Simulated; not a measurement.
# C2H6BFGe, SMILES [BH2][GeH2][C](=C)F: energies of removing a hydrogen

Computed with the Python package of the program (0.2.0).

`bde_c2h6bfge.py`:
```python
"""Cost of removing each kind of hydrogen from C2H6BFGe, fragments frozen."""

import dft as az
from ase import Atoms

BASIS_SET = "def2-TZVP"
FUNCTIONAL = "pbe0"


def total_energy(molecule, charge=0, unpaired=0):
    calc = molecule.calculation().basis(gaussian=BASIS_SET).functional(FUNCTIONAL)
    if charge:
        calc = calc.charge(charge)
    if unpaired:
        calc = calc.spin("collinear", total=unpaired)
    report = calc.run().report
    if report["published_state_doubts"]:
        print("  doubts:", report["published_state_doubts"])
    return report["free_energy_ev"]

def without(molecule, index):
    rest = az.Crystal.molecule()
    for i, site in enumerate(molecule.cartesian_sites):
        if i != index:
            rest = rest.atom(site.symbol, site.position_ang)
    return rest


def main() -> None:
    atoms = Atoms(["B", "Ge", "C", "C", "F", "H", "H", "H", "H", "H", "H"], positions=[
        (-1.6495, 0.6424, 0.8464),
        (-0.1587, -0.6148, 0.8943),
        (1.1745, -0.0494, -0.3555),
        (1.02, 0.0458, -1.6493),
        (2.4474, 0.2497, 0.1069),
        (-2.0101, 1.295, 1.8064),
        (-2.252, 0.867, -0.1743),
        (-0.6152, -2.0096, 0.4991),
        (0.436, -0.6278, 2.3714),
        (1.7219, 0.353, -2.314),
        (-0.0489, -0.2082, -2.0108),
    ])
    molecule = az.Crystal.molecule_from_ase(atoms)

    whole = total_energy(molecule, 0)
    hydrogen = total_energy(az.Crystal.molecule().atom("H", (0, 0, 0)), 0, 1)
    print(f"E(molecule) = {whole:.5f} eV, E(H) = {hydrogen:.5f} eV")
    for index in [6, 8, 10]:
        radical = total_energy(without(molecule, index), 0, 1)
        print(f"H{index}: homolysis {23.060548 * (radical + hydrogen - whole):.1f} kcal/mol")
        anion = total_energy(without(molecule, index), -1)
        print(f"H{index}: loss of a proton {23.060548 * (anion - whole):.1f} kcal/mol")


if __name__ == "__main__":
    main()
```

`python bde_c2h6bfge.py` gives:
```text
E(molecule) = -62069.39261 eV, E(H) = -13.63389 eV
H6: homolysis 103.8 kcal/mol
H6: loss of a proton 407.8 kcal/mol
H8: homolysis 85.0 kcal/mol
H8: loss of a proton 379.3 kcal/mol
H10: homolysis 116.1 kcal/mol
H10: loss of a proton 398.7 kcal/mol
```

Notes:
- Total energies depend on the basis set; only differences at equal settings carry meaning.
- The geometry is a force-field or estimated start, not a minimum of this method, and the basis set is short of its limit. All parts are taken at fixed geometry, without zero-point energy.
- Anions want diffuse functions, which this basis lacks.
- It ran for 110 s on 1 thread of Arm Neoverse V1, with other jobs on the host, peak memory 0.71 GiB.

(Lines on the test bed's own set-up are left out of the output.)
